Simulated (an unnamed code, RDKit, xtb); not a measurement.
**Isomers of C4H6O3Si, a sample narrowed down**

Which of a sample of isomers of C4H6O3Si is the most stable in the gas at 298.15 K, and what are its properties? The sample is small against all isomers, and the most stable one of this formula need not be in it.

Plan: many cheap relaxations first (GFN2-xTB), then density-functional screening, relaxation at B3LYP-D3(BJ)/def2-SVP, vibrations (at GFN2-xTB) and a final energy. The numbers are computed, not measured.

## 1. Drawing up candidates

Isomers were taken from a list of plausible structures; this is a sample, not all of them. That gives 8 candidates.

| label | SMILES | spin |
| --- | --- | --- |
| c187 | CO[SiH2]C#CC(=O)O | singlet |
| c452 | O=C1OC=C[C@@H]1O[SiH3] | singlet |
| c615 | O=C[Si@@H]1CCOC1=O | singlet |
| c723 | O=C(O)C1=COC[SiH2]1 | singlet |
| c810 | O=C1CCC(=O)[SiH2]O1 | singlet |
| c870 | O=C/C(=C\[SiH3])C(=O)O | singlet |
| c913 | O=C1CC[SiH2]C(=O)O1 | singlet |
| c966 | O=C1C[SiH2]OC(=O)C1 | singlet |

Candidates are built by distance geometry, with a force field where one applies, in up to four conformers (letters a to d).

## 2. First filter: tight binding

All 12 starts are relaxed the same way. One of them, c966a (taken from a list of plausible isomers, embedded by distance geometry and MMFF94), in full:

File start.xyz:

```xyz
14
c966a
C     -0.636184     1.218813    -0.304474
C     -1.572889     0.275541     0.435490
C      1.502657     0.038124     0.266559
C      0.656663     0.715396    -0.769304
O     -1.019026     2.375903    -0.640903
O      0.975699    -0.471545     1.356226
O      2.737034    -0.052300     0.062270
Si    -0.604100    -0.479272     1.774205
H     -2.000414    -0.447124    -0.269924
H     -2.397913     0.841545     0.843049
H     -1.090456    -1.832660     2.055856
H     -0.717878     0.330962     3.016339
H      0.451970    -0.022085    -1.612390
H      1.223451     1.570022    -1.201984
```

Command:

```bash
$ xtb start.xyz --gfn 2 --opt
```

Standard output (excerpt; [...] marks lines left out):

```text
* xtb version 6.7.1
[...]
          :  # basis functions                  44          :
[...]
          :  # electrons                        44          :
[...]
          :  Hamiltonian                  GFN2-xTB          :
[...]
          :  net charge                          0          :
          :  unpaired electrons                  0          :
[...]
   *** convergence criteria satisfied after 13 iterations ***
[...]
   *** GEOMETRY OPTIMIZATION CONVERGED AFTER 20 ITERATIONS ***
[...]
   *** convergence criteria satisfied after 3 iterations ***
[...]
         ::                     SUMMARY                     ::
         :::::::::::::::::::::::::::::::::::::::::::::::::::::
         :: total energy             -25.606662855383 Eh    ::
         :: gradient norm              0.000413574275 Eh/a0 ::
         :: HOMO-LUMO gap              3.923265766158 eV    ::
         ::.................................................::
         :: SCC energy               -25.855650000158 Eh    ::
         :: -> isotropic ES            0.085282436950 Eh    ::
         :: -> anisotropic ES          0.001370818923 Eh    ::
         :: -> anisotropic XC         -0.000181718752 Eh    ::
         :: -> dispersion             -0.010844809994 Eh    ::
         :: repulsion energy           0.248987144775 Eh    ::
         :: add. restraining           0.000000000000 Eh    ::
         :: total charge               0.000000000000 e     ::
         :::::::::::::::::::::::::::::::::::::::::::::::::::::
[...]
        22        2.0000           -0.4130618             -11.2400 (HOMO)
        23                         -0.2688844              -7.3167 (LUMO)
[...]
     #   Z          covCN         q      C6AA      α(0)
     1   6 C        2.873     0.234    23.109     7.880
     2   6 C        3.702    -0.190    24.411     7.065
     3   6 C        2.752     0.368    20.767     7.462
     4   6 C        3.805    -0.127    22.939     6.818
     5   8 O        0.857    -0.356    20.814     6.117
     6   8 O        1.624    -0.341    19.757     5.999
     7   8 O        0.857    -0.344    20.588     6.083
     8  14 Si       3.605     0.548    96.852    18.898
     9   1 H        0.925     0.062     2.179     2.308
    10   1 H        0.925     0.062     2.172     2.304
    11   1 H        0.920    -0.046     3.989     3.123
    12   1 H        0.920    -0.038     3.801     3.049
    13   1 H        0.924     0.077     2.012     2.218
    14   1 H        0.924     0.091     1.871     2.139
[...]
     #   Z sym  total        # sym  WBO       # sym  WBO       # sym  WBO
 ---------------------------------------------------------------------------
     1   6 C    3.931 --     5 O    1.842     2 C    1.042     4 C    0.973
     2   6 C    3.983 --     1 C    1.042    10 H    0.978     9 H    0.955
                             8 Si   0.824
     3   6 C    3.917 --     7 O    1.811     6 O    1.101     4 C    0.948
     4   6 C    3.992 --     1 C    0.973    14 H    0.967     3 C    0.948
                            13 H    0.942
     5   8 O    2.093 --     1 C    1.842
     6   8 O    2.378 --     3 C    1.101     8 Si   1.016     7 O    0.129
     7   8 O    2.116 --     3 C    1.811     6 O    0.129
     8  14 Si   3.719 --     6 O    1.016    12 H    0.883    11 H    0.882
                             2 C    0.824
     9   1 H    0.996 --     2 C    0.955
    10   1 H    0.996 --     2 C    0.978
[...]
molecular dipole:
                 x           y           z       tot (Debye)
 q only:       -1.446      -1.292       0.382
   full:       -1.487      -1.309       0.058       5.038
molecular quadrupole (traceless):
[...]
          | TOTAL ENERGY              -25.606662855383 Eh   |
          | GRADIENT NORM               0.000413574275 Eh/α |
          | HOMO-LUMO GAP               3.923265766158 eV   |
           -------------------------------------------------
[...]
```

## 3. The minima found

12 of the 12 relaxations converged. 12 distinct structures remain:

| label | start | SMILES after | spin | energy (kcal/mol) |
| --- | --- | --- | --- | --- |
| c966a | drawn | O=C1C[SiH2]OC(=O)C1 | singlet | 0.0 |
| c452a | drawn | O=C1OC=C[C@@H]1O[SiH3] | singlet | 10.2 |
| c810a | drawn | O=C1CCC(=O)[SiH2]O1 | singlet | 10.8 |
| c723b | drawn | O=C(O)C1=COC[SiH2]1 | singlet | 41.9 |
| c723a | drawn | O=C(O)C1=COC[SiH2]1 | singlet | 42.1 |
| c913a | drawn | O=C1CC[SiH2]C(=O)O1 | singlet | 42.3 |
| c187a | drawn | CO[SiH2]C#CC(=O)O | singlet | 46.5 |
| c187b | drawn | CO[SiH2]C#CC(=O)O | singlet | 46.7 |
| c870a | drawn | O=C/C(=C\[SiH3])C(=O)O | singlet | 58.9 |
| c870b | drawn | O=C/C(=C\[SiH3])C(=O)O | singlet | 66.6 |
| c615b | drawn | O=C[Si@@H]1CCOC1=O | singlet | 73.4 |
| c615a | drawn | O=C[Si@@H]1CCOC1=O | singlet | 73.5 |

## 4. Screening with a density functional

A choice of the minima (the low ones first, few conformers of a pattern, up to a cap) and the lowest that fell apart get a single point at r2SCAN-D4/def2-SVP on the tight-binding geometry, and one at HF/STO-3G for comparison. The lowest singlets are also tried as triplets at the same geometry (label ending in t). The first, c966a:

File input.yaml:

```yaml
basis:
  gaussian:
    orbitals: def2-SVP
crystal:
  periodic: [false, false, false]
  atoms:
    - {symbol: C, position_ang: [-0.630732, 1.289071, -0.263049]}
    - {symbol: C, position_ang: [-1.602903, 0.350109, 0.372564]}
    - {symbol: C, position_ang: [1.518549, 0.146544, 0.266872]}
    - {symbol: C, position_ang: [0.584192, 0.591121, -0.848238]}
    - {symbol: O, position_ang: [-0.735903, 2.487758, -0.245924]}
    - {symbol: O, position_ang: [0.920811, -0.485454, 1.280782]}
    - {symbol: O, position_ang: [2.698993, 0.313212, 0.247954]}
    - {symbol: Si, position_ang: [-0.635246, -0.489851, 1.798544]}
    - {symbol: H, position_ang: [-1.917216, -0.403318, -0.348601]}
    - {symbol: H, position_ang: [-2.482090, 0.892694, 0.712829]}
    - {symbol: H, position_ang: [-0.964801, -1.901366, 1.925036]}
    - {symbol: H, position_ang: [-0.667321, 0.311315, 3.012498]}
    - {symbol: H, position_ang: [0.283808, -0.303709, -1.395814]}
    - {symbol: H, position_ang: [1.138473, 1.263195, -1.504437]}
scf:
  lower_state_search: "off"
hamiltonian:
  xc: {name: r2SCAN}
  dispersion: d4
```

Command:

```bash
$ dft run input.yaml --threads 4 --pin off --max-ram 7830MiB --events-out events.jsonl --progress --plain --runs-dir runs
```

Standard output (excerpt; [...] marks lines left out):

```text
Warning: RAYON_NUM_THREADS=4 ignored (pool sized by the plan → 4); use --threads N
Functional definition: r2SCAN
  name "r2SCAN"
[...]
1605 factors; their error is unknown
[...]
mean field -18249.13233464 eV, -670.6432435917 hartree, gradient 4.2e-6 eV, S^2 0.000000; 0 other end points of the search recorded, 0 dependent functions left out
reference -18249.13234415 eV, -670.6432439412 hartree; 34, 34 occupied and 112, 112 virtual orbitals, 1605 factors
Total energy: -18249.23384865 eV, -670.6469741628 hartree
Checks for a lower state left out: stability, starts, cluster_reference, orbital_swaps, neighbouring_geometries, increment
```

Run time: 0.98 s. Hardware: 4 threads of Intel Xeon 6975P-C (Granite Rapids), shared host; peak memory 0.23 GiB.

Relative energies in kcal/mol, each column from its lowest structure that stays in one piece:

| label | SMILES | spin | GFN2-xTB | HF/STO-3G | r2SCAN-D4/def2-SVP |
| --- | --- | --- | --- | --- | --- |
| c966a | O=C1C[SiH2]OC(=O)C1 | singlet | 0.0 | 0.0 | 0.0 |
| c810a | O=C1CCC(=O)[SiH2]O1 | singlet | 10.8 | 4.4 | 11.7 |
| c723b | O=C(O)C1=COC[SiH2]1 | singlet | 41.9 | 25.1 | 30.5 |
| c452a | O=C1OC=C[C@@H]1O[SiH3] | singlet | 10.2 | 31.4 | 36.7 |
| c810at | O=C1CCC(=O)[SiH2]O1 | triplet | – | – | 69.6 |
| c966at | O=C1C[SiH2]OC(=O)C1 | triplet | – | – | 83.7 |
| c723bt | O=C(O)C1=COC[SiH2]1 | triplet | – | – | 113.4 |

## 5. Relaxing the best candidates

3 candidates are relaxed at B3LYP-D3(BJ)/def2-SVP (chosen among the lowest in one piece). The first, c966a:

input.yaml, as its differences from that of step 4:

```diff
@@ -1,4 +1 @@
-basis:
-  gaussian:
-    orbitals: def2-SVP
 crystal:
@@ -20,6 +17,11 @@
     - {symbol: H, position_ang: [1.138473, 1.263195, -1.504437]}
+basis:
+  gaussian:
+    orbitals: def2-SVP
+hamiltonian:
+  xc: {name: B3LYP}
+  dispersion: d3bj
 scf:
   lower_state_search: "off"
-hamiltonian:
-  xc: {name: r2SCAN}
-  dispersion: d4
+relax:
+  f_tol: 0.006
```

Command:

```bash
$ dft run input.yaml --threads 4 --pin off --max-ram 7830MiB --events-out events.jsonl --progress --plain --runs-dir runs
```

Standard output:

```text
Warning: RAYON_NUM_THREADS=4 ignored (pool sized by the plan → 4); use --threads N
The last accepted step is kept in runs//last_step.txt (removed where the run ends without a failure and the disk answers)
Functional definition: B3LYP
  name "B3LYP"
  parameter a0 = 0.2
  parameter ax = 0.72
  parameter ac = 0.81
  exchange = (1 - a0 - ax)*slater_x + ax*b88_x + a0*exact_x
  correlation = (1 - ac)*vwn_rpa_c + ac*lyp_c
these checks for a lower state are left out or cut short: stability, starts, cluster_reference, orbital_swaps, neighbouring_geometries, increment
1583 factors; integrals over basis functions are off by at most 5.5e-4 eV
mean field evaluation 1: about -18244.5963 eV, gradient 7.6e1 eV
mean field evaluation 2: about -18229.7992 eV, gradient 1.2e2 eV
mean field evaluation 4: about -18255.6230 eV, gradient 6.0e0 eV
mean field evaluation 8: about -18255.7240 eV, gradient 6.0e-1 eV
mean field evaluation 16: about -18255.7248 eV, gradient 1.0e-4 eV
mean field -18255.72482324 eV, -670.8855130794 hartree, gradient 7.9e-6 eV, S^2 0.000000; 0 other end points of the search recorded, 0 dependent functions left out
the calculation of the forces begins
reference -18255.72507266 eV, -670.8855222453 hartree; 34, 34 occupied and 112, 112 virtual orbitals, 1583 factors
relax step   1: F+E_penalty+E_count = -18256.41237348 eV  Δ(F+E_penalty+E_count) = +0.000e0 eV  max|allowed force component| = 1.303e0 eV/Å  Δτ_max = 0.0000 Å  (17 SCF iters, accepted)
these checks for a lower state are left out or cut short: stability, starts, cluster_reference, orbital_swaps, neighbouring_geometries, increment
1583 factors; integrals over basis functions are off by at most 5.6e-4 eV
mean field -18255.85177042 eV, -670.8901783020 hartree, gradient 2.0e-6 eV, S^2 0.000000; 0 other end points of the search recorded, 0 dependent functions left out
the calculation of the forces begins
reference -18255.85202239 eV, -670.8901875620 hartree; 34, 34 occupied and 112, 112 virtual orbitals, 1583 factors
relax step   2: F+E_penalty+E_count = -18256.53211877 eV  Δ(F+E_penalty+E_count) = -1.197e-1 eV  max|allowed force component| = 8.132e-1 eV/Å  Δτ_max = 0.0978 Å  (21 SCF iters, accepted)
these checks for a lower state are left out or cut short: stability, starts, cluster_reference, orbital_swaps, neighbouring_geometries, increment
1583 factors; integrals over basis functions are off by at most 5.7e-4 eV
mean field evaluation 32: about -18255.8747 eV, gradient 1.9e-4 eV
mean field -18255.87467896 eV, -670.8910201754 hartree, gradient 1.6e-6 eV, S^2 0.000000; 0 other end points of the search recorded, 0 dependent functions left out
the calculation of the forces begins
reference -18255.87493321 eV, -670.8910295190 hartree; 34, 34 occupied and 112, 112 virtual orbitals, 1583 factors
relax step   3: F+E_penalty+E_count = -18256.55109596 eV  Δ(F+E_penalty+E_count) = -1.898e-2 eV  max|allowed force component| = 4.333e-1 eV/Å  Δτ_max = 0.0513 Å  (21 SCF iters, accepted)
[... from here on, the SCF cycles and remarks between the steps are left out ...]
relax step   4: F+E_penalty+E_count = -18256.56088021 eV  Δ(F+E_penalty+E_count) = -9.784e-3 eV  max|allowed force component| = 1.293e-1 eV/Å  Δτ_max = 0.0220 Å  (22 SCF iters, accepted)
relax step   5: F+E_penalty+E_count = -18256.56601700 eV  Δ(F+E_penalty+E_count) = -5.137e-3 eV  max|allowed force component| = 1.328e-1 eV/Å  Δτ_max = 0.0647 Å  (21 SCF iters, accepted)
relax step   6: F+E_penalty+E_count = -18256.56830162 eV  Δ(F+E_penalty+E_count) = -2.285e-3 eV  max|allowed force component| = 1.104e-1 eV/Å  Δτ_max = 0.0406 Å  (22 SCF iters, accepted)
relax step   7: F+E_penalty+E_count = -18256.56932248 eV  Δ(F+E_penalty+E_count) = -1.021e-3 eV  max|allowed force component| = 7.903e-2 eV/Å  Δτ_max = 0.0423 Å  (22 SCF iters, accepted)
relax step   8: F+E_penalty+E_count = -18256.56967707 eV  Δ(F+E_penalty+E_count) = -3.546e-4 eV  max|allowed force component| = 5.876e-2 eV/Å  Δτ_max = 0.0263 Å  (22 SCF iters, accepted)
relax step   9: F+E_penalty+E_count = -18256.57014192 eV  Δ(F+E_penalty+E_count) = -4.649e-4 eV  max|allowed force component| = 4.888e-2 eV/Å  Δτ_max = 0.0198 Å  (21 SCF iters, accepted)
relax step  10: F+E_penalty+E_count = -18256.57036885 eV  Δ(F+E_penalty+E_count) = -2.269e-4 eV  max|allowed force component| = 2.348e-2 eV/Å  Δτ_max = 0.0171 Å  (22 SCF iters, accepted)
relax step  11: F+E_penalty+E_count = -18256.57041243 eV  Δ(F+E_penalty+E_count) = -4.358e-5 eV  max|allowed force component| = 2.879e-2 eV/Å  Δτ_max = 0.0098 Å  (22 SCF iters, accepted)
relax step  12: F+E_penalty+E_count = -18256.57046072 eV  Δ(F+E_penalty+E_count) = -4.829e-5 eV  max|allowed force component| = 1.756e-2 eV/Å  Δτ_max = 0.0022 Å  (15 SCF iters, accepted)
relax step  13: F+E_penalty+E_count = -18256.57047928 eV  Δ(F+E_penalty+E_count) = -1.856e-5 eV  max|allowed force component| = 6.912e-3 eV/Å  Δτ_max = 0.0033 Å  (15 SCF iters, accepted)
these checks for a lower state are left out or cut short: stability, starts, cluster_reference, orbital_swaps, neighbouring_geometries, increment
1583 factors; integrals over basis functions are off by at most 5.3e-4 eV
mean field -18255.89700852 eV, -670.8918407717 hartree, gradient 1.9e-6 eV, S^2 0.000000; 0 other end points of the search recorded, 0 dependent functions left out
the calculation of the forces begins
reference -18255.89726451 eV, -670.8918501790 hartree; 34, 34 occupied and 112, 112 virtual orbitals, 1583 factors
relax step  14: F+E_penalty+E_count = -18256.57048609 eV  Δ(F+E_penalty+E_count) = -6.815e-6 eV  max|allowed force component| = 4.257e-3 eV/Å  Δτ_max = 0.0026 Å  (15 SCF iters, accepted)
Total energy: -18256.57074208 eV, -670.9166000233 hartree
Atom 0 at    -0.662889     1.296791    -0.286752 Å, force     0.002662     0.004257     0.002018 eV/Å
Atom 1 at    -1.595841     0.312308     0.388121 Å, force    -0.002416     0.000125    -0.001630 eV/Å
Atom 2 at     1.557609     0.069622     0.223310 Å, force    -0.002784    -0.000341     0.002604 eV/Å
Atom 3 at     0.626413     0.685736    -0.830149 Å, force    -0.002012     0.001478    -0.003368 eV/Å
Atom 4 at    -0.881859     2.483081    -0.348798 Å, force    -0.000097    -0.003575     0.000504 eV/Å
Atom 5 at     0.953963    -0.519936     1.284628 Å, force     0.000479    -0.002181     0.001883 eV/Å
Atom 6 at     2.746957     0.067571     0.106941 Å, force     0.002113     0.000572    -0.002198 eV/Å
Atom 7 at    -0.652060    -0.472302     1.827974 Å, force     0.001481     0.000114    -0.000023 eV/Å
Atom 8 at    -1.849453    -0.498375    -0.316500 Å, force     0.000232    -0.000795     0.000968 eV/Å
Atom 9 at    -2.516152     0.822971     0.705180 Å, force    -0.000409    -0.000082    -0.000438 eV/Å
Atom 10 at    -1.074960    -1.865196     2.111159 Å, force    -0.000539     0.001257    -0.000259 eV/Å
Atom 11 at    -0.710021     0.363677     3.052273 Å, force    -0.000221    -0.000342    -0.000630 eV/Å
Atom 12 at     0.371431    -0.131162    -1.529161 Å, force     0.002068     0.000554     0.001089 eV/Å
Atom 13 at     1.195477     1.446535    -1.377208 Å, force    -0.000556    -0.001042    -0.000518 eV/Å
Dipole moment:    -0.729221    -0.443938    -0.017004 e Å
Checks for a lower state left out: stability, starts, cluster_reference, orbital_swaps, neighbouring_geometries, increment
```

It took 20 s on 4 threads of Intel Xeon 6975P-C (Granite Rapids), shared host; peak memory 0.42 GiB.

Energy change by step (eV): 0.0000, -0.1197, -0.1387, -0.1485, -0.1536, -0.1559, -0.1569, -0.1573, -0.1578, -0.1580, -0.1580, -0.1581, -0.1581, -0.1581.

After the run. Bond lengths: C1–C2 1.515 Å, C1–C4 1.527 Å, C3–C4 1.535 Å, C1–O5 1.208 Å, C3–O6 1.356 Å, C3–O7 1.195 Å, C2–Si8 1.892 Å, O6–Si8 1.696 Å, C2–H9 1.104 Å, C2–H10 1.099 Å, Si8–H11 1.483 Å, Si8–H12 1.484 Å, C4–H13 1.105 Å, C4–H14 1.096 Å. Some angles: C1–C2–Si8 107.5°, C2–C1–C4 114.7°, C2–C1–O5 123.3°, C4–C1–O5 121.9°, C1–C4–C3 115.4°, C4–C3–O6 116.2°, C4–C3–O7 122.5°, O6–C3–O7 121.2°, C3–O6–Si8 131.3°, C2–Si8–O6 103.9°.

## 6. After refinement

| label | spin | r2SCAN-D4/def2-SVP (kcal/mol) | B3LYP-D3(BJ)/def2-SVP, relaxed (kcal/mol) | time |
| --- | --- | --- | --- | --- |
| c966a | singlet | 0.0 | 0.0 | 20 s |
| c810a | singlet | 11.7 | 10.7 | 14 s |
| c723b | singlet | 30.5 | 33.0 | 11 s |

c966a: Bond lengths: C1–C2 1.515 Å, C1–C4 1.527 Å, C3–C4 1.535 Å, C1–O5 1.208 Å, C3–O6 1.356 Å, C3–O7 1.195 Å, C2–Si8 1.892 Å, O6–Si8 1.696 Å, C2–H9 1.104 Å, C2–H10 1.099 Å, Si8–H11 1.483 Å, Si8–H12 1.484 Å, C4–H13 1.105 Å, C4–H14 1.096 Å. Some angles: C1–C2–Si8 107.5°, C2–C1–C4 114.7°, C2–C1–O5 123.3°, C4–C1–O5 121.9°, C1–C4–C3 115.4°, C4–C3–O6 116.2°, C4–C3–O7 122.5°, O6–C3–O7 121.2°, C3–O6–Si8 131.3°, C2–Si8–O6 103.9°.

c810a: Bond lengths: C1–C2 1.526 Å, C2–C3 1.540 Å, C3–C4 1.522 Å, C1–O5 1.197 Å, C4–O6 1.212 Å, C1–O7 1.362 Å, C4–Si8 1.933 Å, O7–Si8 1.696 Å, C2–H9 1.097 Å, C2–H10 1.106 Å, C3–H11 1.101 Å, C3–H12 1.106 Å, Si8–H13 1.482 Å, Si8–H14 1.486 Å. Some angles: C1–C2–C3 115.3°, C2–C1–O5 123.7°, C2–C1–O7 115.6°, O5–C1–O7 120.6°, C2–C3–C4 112.7°, C3–C4–O6 123.4°, C3–C4–Si8 114.3°, O6–C4–Si8 122.3°, C1–O7–Si8 128.9°, C4–Si8–O7 103.6°.

c723b: Bond lengths: C1–C2 1.465 Å, C2–C3 1.360 Å, C1–O5 1.212 Å, C1–O6 1.358 Å, C3–O7 1.330 Å, C4–O7 1.458 Å, C2–Si8 1.857 Å, C4–Si8 1.931 Å, O6–H9 0.972 Å, C3–H10 1.095 Å, C4–H11 1.101 Å, C4–H12 1.101 Å, Si8–H13 1.490 Å, Si8–H14 1.490 Å. Some angles: C1–C2–C3 120.5°, C1–C2–Si8 131.3°, C3–C2–Si8 108.2°, C2–C1–O5 126.8°, C2–C1–O6 111.2°, O5–C1–O6 121.9°, C2–C3–O7 122.2°, C3–O7–C4 114.3°, O7–C4–Si8 106.2°, C2–Si8–C4 89.1°.

[end of part 1 of 2]
